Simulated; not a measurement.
# V2Sn: the cost of one run

Program: an electronic-structure code. Level of theory: DFT PBE, scalar-relativistic, plane waves, PAW. These are calculated values, not measurements.

1 further run of the same task is left out (set aside as unsound or not needed).

### Step 1. Starting point

The structure is trigonal, space group P-3m1 (No. 164). Conventional cell: a = 3.137 Å, b = 3.137 Å, c = 4.988 Å, α = 90.00°, β = 90.00°, γ = 120.00°. Nb (site symmetry 3m) is surrounded by 3 C at 2.20 Å. C (site symmetry -3m) is surrounded by 6 Nb at 2.20 Å.

Coordinates:

```
CELL_PARAMETERS angstrom
3.13735 0.00000 0.00000
-1.56868 2.71703 0.00000
0.00000 0.00000 4.98844
ATOMIC_POSITIONS crystal
Nb 0.66667 0.33333 0.75041
Nb 0.33333 0.66667 0.24959
C 0.00000 0.00000 0.00000
```

It goes back to an entry of the Materials Project, which need not be the stable form.

This cell was relaxed beforehand with the same method: volume 14.17 Å³/atom, gap on the mesh none (metal).

### Step 2. C → Sn, Nb → V: the starting cell

The start of V2Sn: fractional positions of relaxed Nb2C, cell scaled by 1.068, a guess from tabulated radii. Atoms that may carry a moment start with parallel spins.

### Step 3. Quick check of gap, pressure and forces (V2Sn)

File input.yaml:

```yaml
crystal:
  lattice:
    - [3.3504094952, 0.0, 0.0]
    - [-1.6752047476, 2.9015397359, 0.0]
    - [0.0, 0.0, 5.3271960451]
  atoms:
    - { symbol: V, position: [0.6666666667, 0.3333333333, 0.7504118685], spin: 2.0 }
    - { symbol: V, position: [0.3333333333, 0.6666666667, 0.2495881315], spin: 2.0 }
    - { symbol: Sn, position: [0.0, 0.0, 0.0] }
basis:
  ecutwfc: 420
kpoints:
  mp_grid: { grid: [6, 6, 4] }
hamiltonian:
  xc: pbe
scf:
  occupations: { method: gaussian, width: 0.1 }
  lower_state_search: "off"
output:
  forces: true
  stress: true
  eigenvalues: true
  populations: true
magnetization:
  spin_polarized: true
```

**Question.** How long does this run take on 1 thread of an Arm CPU, shared host, and how much memory does it need?

About 11 s, with a peak of 0.34 GiB.
